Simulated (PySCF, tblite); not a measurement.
# C7H18BP: geometry, infrared bands and NMR shifts, part 2 of 2

tblite 0.8.0 and PySCF 2.14.0. Atoms count from 0. Earlier steps stand in the parts before.

## (3) Vibrational analysis with GFN2-xTB

The job: settings as JSON, then the geometry in Å.

```
{"job": {"kind": "ir", "xc": "GFN2-xTB", "basis": "xTB"}, "charge": 0, "multiplicity": 1}
B     -1.506364    -1.801580     1.467109
P     -0.741276    -1.513806    -0.301919
C      0.712540    -0.473141    -0.725744
C      1.508183     0.157460     0.398220
C      2.321596     1.339326    -0.128288
C      2.416711    -0.897276     1.025534
C     -0.623800     0.085695    -1.199545
C     -1.267835     1.300360    -0.573025
C     -2.772918     1.287528    -0.816086
H     -2.668053    -1.968167     1.277292
H     -0.950195    -2.763317     1.890583
H     -1.244805    -0.795605     2.046263
H     -0.738892    -2.412665    -1.372124
H      1.352045    -0.848129    -1.521996
H      0.820750     0.514788     1.170453
H      3.027840     1.004359    -0.885595
H      1.670764     2.088427    -0.571878
H      2.879948     1.803979     0.680670
H      1.816986    -1.726921     1.396233
H      3.124841    -1.279107     0.292086
H      2.976453    -0.474861     1.856418
H     -0.777085     0.042318    -2.275309
H     -0.831320     2.209259    -0.998432
H     -1.085066     1.308065     0.502124
H     -3.244822     2.148138    -0.348836
H     -2.993262     1.308890    -1.881735
H     -3.202857     0.382409    -0.390315
```

Standard output:

```text
mode    cm-1     km/mol
  1      57.3      1.19
  2      68.8      0.28
  3      82.7      4.95
  4     107.3      1.59
  5     136.1      0.45
  6     144.7      2.10
  7     154.7      1.22
  8     199.6      0.04
  9     214.1      0.38
 10     231.1      0.06
 11     264.9      0.29
 12     294.7      0.29
 13     330.1      1.59
 14     357.0      1.02
 15     429.0      1.99
 16     463.7      1.68
 17     561.4      0.14
 18     624.2      0.83
 19     704.1     11.27
 20     721.3     27.97
 21     749.2     12.69
 22     774.3      4.67
 23     816.2     10.43
 24     839.8     14.47
 25     882.0     34.99
 26     931.0      0.76
 27     948.4      1.97
 28     974.0     14.45
 29     980.2      9.60
 30     985.2     35.75
 31     999.7     21.65
 32    1065.2     55.70
 33    1069.2      0.76
 34    1078.3    152.50
 35    1100.7      2.21
 36    1146.7      3.94
 37    1164.8      6.91
 38    1174.5      2.76
 39    1193.1     28.36
 40    1210.0     13.54
 41    1213.9     23.17
 42    1241.8      1.94
 43    1250.8      1.77
 44    1286.0      4.86
 45    1305.5      1.50
 46    1333.9      0.19
 47    1365.0      2.18
 48    1404.5      4.82
 49    1411.9      2.00
 50    1417.8      2.85
 51    1471.6      0.18
 52    1491.1      0.37
 53    1495.2      1.65
 54    1496.5      3.37
 55    1499.0      2.49
 56    1502.9      3.72
 57    1503.7      3.22
 58    2237.1    301.98
 59    2448.1    125.49
 60    2459.5    174.91
 61    2465.8    148.26
 62    2944.4     46.05
 63    2949.4     15.63
 64    2976.0      8.13
 65    2987.7     15.10
 66    2996.6     22.22
 67    3021.3     11.48
 68    3024.8     13.41
 69    3025.4     37.93
 70    3028.1     27.30
 71    3029.2     89.33
 72    3037.0      4.74
 73    3042.0     67.46
 74    3043.1     31.29
 75    3046.0     27.37
```

The strongest bands and the atoms that carry them (share of the mass-weighted mode):

```
cm⁻¹  km/mol                                 atoms
1065    55.7                    H13 20 %, H21 11 %
1078   152.5  H11 29 %, H9 25 %, H10 25 %, B0 13 %
2237   302.0                              H12 97 %
2448   125.5                              H11 91 %
2460   174.9                     H10 46 %, H9 44 %
2466   148.3                     H9 49 %, H10 46 %
3029    89.3          H15 45 %, H25 30 %, H19 10 %
3042    67.5                    H20 59 %, H17 26 %
```

## (4) NMR shieldings: PBE0/pcSseg-1

The job, as its differences from that of step 3:

```diff
@@ -1,2 +1,2 @@
-{"job": {"kind": "ir", "xc": "GFN2-xTB", "basis": "xTB"}, "charge": 0, "multiplicity": 1}
+{"job": {"kind": "nmr", "xc": "PBE0", "basis": "pcSseg-1"}, "charge": 0, "multiplicity": 1}
 B     -1.506364    -1.801580     1.467109
```

With the program's defaults for keys left out, this is: GIAO PBE0/pcSseg-1 NMR shielding, non-relativistic, gas phase.

Standard output:

```text
coarse grid: 21472 points
cycle   1  E = -643.0389383966  dE =  8.557e-01  |g| = 5.428e-01  |ddm| = 4.435e+00
cycle   2  E = -643.0304310505  dE =  8.507e-03  |g| = 5.821e-01  |ddm| = 1.252e+00
cycle   3  E = -643.1282988180  dE = -9.787e-02  |g| = 5.225e-02  |ddm| = 6.925e-01
cycle   4  E = -643.1288497913  dE = -5.510e-04  |g| = 2.923e-02  |ddm| = 1.155e-01
cycle   5  E = -643.1290799857  dE = -2.302e-04  |g| = 8.995e-03  |ddm| = 4.291e-02
cycle   6  E = -643.1290995638  dE = -1.958e-05  |g| = 2.295e-03  |ddm| = 1.110e-02
cycle   7  E = -643.1291008598  dE = -1.296e-06  |g| = 3.411e-04  |ddm| = 2.628e-03
final grid: 198288 points
cycle   8  E = -643.1859520312  dE = -7.013e-05  |g| = 1.100e-02  |ddm| = 4.364e-02
cycle   9  E = -643.1859328216  dE =  1.921e-05  |g| = 1.389e-02  |ddm| = 2.437e-02
cycle  10  E = -643.1859837765  dE = -5.095e-05  |g| = 1.708e-03  |ddm| = 1.587e-02
cycle  11  E = -643.1859846011  dE = -8.246e-07  |g| = 3.410e-04  |ddm| = 2.462e-03
cycle  12  E = -643.1859846290  dE = -2.796e-08  |g| = 8.840e-05  |ddm| = 4.408e-04
cycle  13  E = -643.1859846311  dE = -2.067e-09  |g| = 2.534e-05  |ddm| = 1.401e-04
cycle  14  E = -643.1859846313  dE = -1.601e-10  |g| = 4.263e-06  |ddm| = 2.707e-05
converged SCF energy = -643.1859846313

GIAO shielding tensors (ppm)
atom      isotropic    diamagn.    paramagn.     s11        s22        s33       span
  0 B      154.187     190.984     -36.798    149.108    150.155    163.297     14.189
  1 P      533.635     970.616    -436.981    370.583    410.843    819.478    448.895
  2 C      150.721     260.917    -110.196    121.597    146.383    184.183     62.585
  3 C      158.305     244.734     -86.429    150.031    159.785    165.099     15.068
  4 C      162.681     247.928     -85.248    148.986    151.662    187.394     38.408
  5 C      160.114     247.686     -87.572    140.474    152.895    186.973     46.499
  6 C      156.054     261.211    -105.157    126.247    156.373    185.542     59.294
  7 C      165.726     247.529     -81.802    157.022    167.339    172.819     15.797
  8 C      168.689     246.350     -77.661    155.053    163.205    187.810     32.757
  9 H       30.546      29.596       0.950     26.033     29.299     36.307     10.274
 10 H       30.532      29.684       0.848     26.155     29.191     36.249     10.094
 11 H       31.243      30.890       0.352     27.087     30.351     36.290      9.204
 12 H       29.528      32.959      -3.431     21.941     25.019     41.624     19.683
 13 H       30.204      36.909      -6.704     24.491     28.468     37.654     13.162
 14 H       30.108      34.368      -4.260     26.171     30.821     33.332      7.161
 15 H       30.908      31.401      -0.493     27.639     28.290     36.795      9.157
 16 H       30.458      32.213      -1.756     24.272     30.886     36.214     11.942
 17 H       30.474      30.129       0.346     25.865     27.422     38.136     12.271
 18 H       30.126      31.064      -0.938     23.972     30.827     35.579     11.607
 19 H       30.811      31.094      -0.282     27.713     28.212     36.509      8.797
 20 H       30.485      29.858       0.627     25.957     27.393     38.106     12.149
 21 H       29.925      35.909      -5.984     23.928     27.346     38.501     14.573
 22 H       29.744      32.217      -2.473     22.927     29.954     36.351     13.424
 23 H       30.332      33.639      -3.307     25.383     31.587     34.027      8.644
 24 H       30.336      27.814       2.523     25.487     26.887     38.635     13.148
 25 H       30.598      28.985       1.613     26.392     28.089     37.313     10.922
 26 H       30.325      29.978       0.347     24.440     31.419     35.116     10.675
```

Wall time 3.1 min (1 thread, shared host).

The references, computed at this level on geometries of the same kind, shield at (ppm): ¹H TMS 31.72, ¹³C TMS 186.9, ³¹P H3PO4 318.4, ¹¹B BF3·OEt2 100.1. Their shielding less the atom's gives the shift. The references are single molecules in the gas phase, so shifts against H2O, NH3, PH3, H3PO4 or CFCl3 are not on the usual liquid scales and can be off by tens of ppm. Atoms listed in one row are averaged.

```
        atoms                                                      environment  σ (ppm)  δ (ppm)  δ scaled to CDCl3
           C2                                       three-membered-ring carbon    150.7     36.2               33.4
           C6                                       three-membered-ring carbon    156.1     30.9               28.2
           C3                                                           sp3 CH    158.3     28.6               26.0
           C5                                                    methyl carbon    160.1     26.8               24.3
           C4                                                    methyl carbon    162.7     24.2               21.7
           C7                                                          sp3 CH2    165.7     21.2               18.8
           C8                                                    methyl carbon    168.7     18.2               15.9
          H12  hydrogen on a phosphorus bonded to 2 C, B, in a 3-membered ring    29.53     2.19                  –
          H22                                           hydrogen on an sp3 CH2    29.74     1.97               1.97
          H21                         hydrogen on a three-membered-ring carbon    29.93     1.79               1.79
          H14                                            hydrogen on an sp3 CH    30.11     1.61               1.62
          H13                         hydrogen on a three-membered-ring carbon    30.20     1.51               1.53
          H23                                           hydrogen on an sp3 CH2    30.33     1.38               1.41
H24, H25, H26                                      hydrogen on a methyl carbon    30.42     1.30               1.33
H18, H19, H20                                      hydrogen on a methyl carbon    30.47     1.24               1.28
H15, H16, H17                                      hydrogen on a methyl carbon    30.61     1.10               1.15
 H9, H10, H11                                  hydrogen on a boron bonded to P    30.77     0.94                  –
           B0                                           boron bonded to P, 3 H    154.2    -54.1                  –
           P1             phosphorus bonded to 2 C, B, H, in a 3-membered ring    533.6   -215.3                  –
```

The scaled column applies a straight-line fit of computed shieldings to shifts measured in CDCl3 (root-mean-square error 0.16 ppm for H, 1.9 ppm for C).

The run also stored atomic charges by several schemes (e):

```
atoms  Mulliken    IAO  Hirshfeld  ESP fit
   B0     -0.23  -0.64      -0.14    -0.24
   P1      0.28   0.73       0.31     0.30
   C2     -0.30  -0.27      -0.05    -0.29
   C3     -0.35  -0.09      -0.01     0.43
   C4     -0.19  -0.41      -0.12    -0.62
   C5     -0.19  -0.41      -0.12    -0.62
   C6     -0.35  -0.27      -0.05    -0.19
   C7     -0.21  -0.25      -0.06     0.11
   C8     -0.26  -0.41      -0.12    -0.44
```

Mayer bond orders: B0–P1 0.76, P1–C2 0.91, C2–C3 0.97, C3–C4 1.03, C3–C5 1.04, C2–C6 0.90, C6–C7 1.01, C7–C8 1.06, C6–P1 0.91.

Ring of atoms P1, C2, C6: NICS(0) -34.9, NICS(1) -8.6, NICS(1)zz -18.0 ppm (means of both faces).

The two faces differ (NICS(1)zz -15.2 and -20.9 ppm).

In rings of three or four atoms NICS is ruled by the nearby σ bonds, so it says little on aromaticity.

## (5) What came out

This closing draws on all 2 parts.

| quantity | value |
| --- | --- |
| strongest single infrared mode (GFN2-xTB) | 2237 cm⁻¹, 302 km/mol |
| zero-point energy (GFN2-xTB) | 145.4 kcal/mol |
| ¹³C shifts against TMS (PBE0/pcSseg-1) | 36.2, 30.9, 28.6, 26.8, 24.2, 21.2, 18.2 ppm |
| ¹H shifts against TMS (PBE0/pcSseg-1, means over atoms taken as alike) | 2.19, 1.97, 1.79, 1.61, 1.51, 1.38, 1.30, 1.24, 1.10, 0.94 ppm |
| ¹¹B shifts against BF3·OEt2 (PBE0/pcSseg-1) | -54.1 ppm |
| ³¹P shifts against H3PO4 (PBE0/pcSseg-1) | -215.3 ppm |

**Reading.** The optimisation took 296 steps and gained 2.172 eV; among the close pairs (by a distance rule), B0–P1 changed most, from 1.857 to 1.949 Å. No mode is imaginary among the 75: a minimum at this level. The strongest single mode, at 2237 cm⁻¹, moves mainly H12. GFN2-xTB is a fitted tight-binding method: band positions and strengths are rough. Its intensities can rank the bands wrongly. At PBE0/pcSseg-1: The widest tensor belongs to P1: span 449 ppm, with a paramagnetic part of -437 ppm.
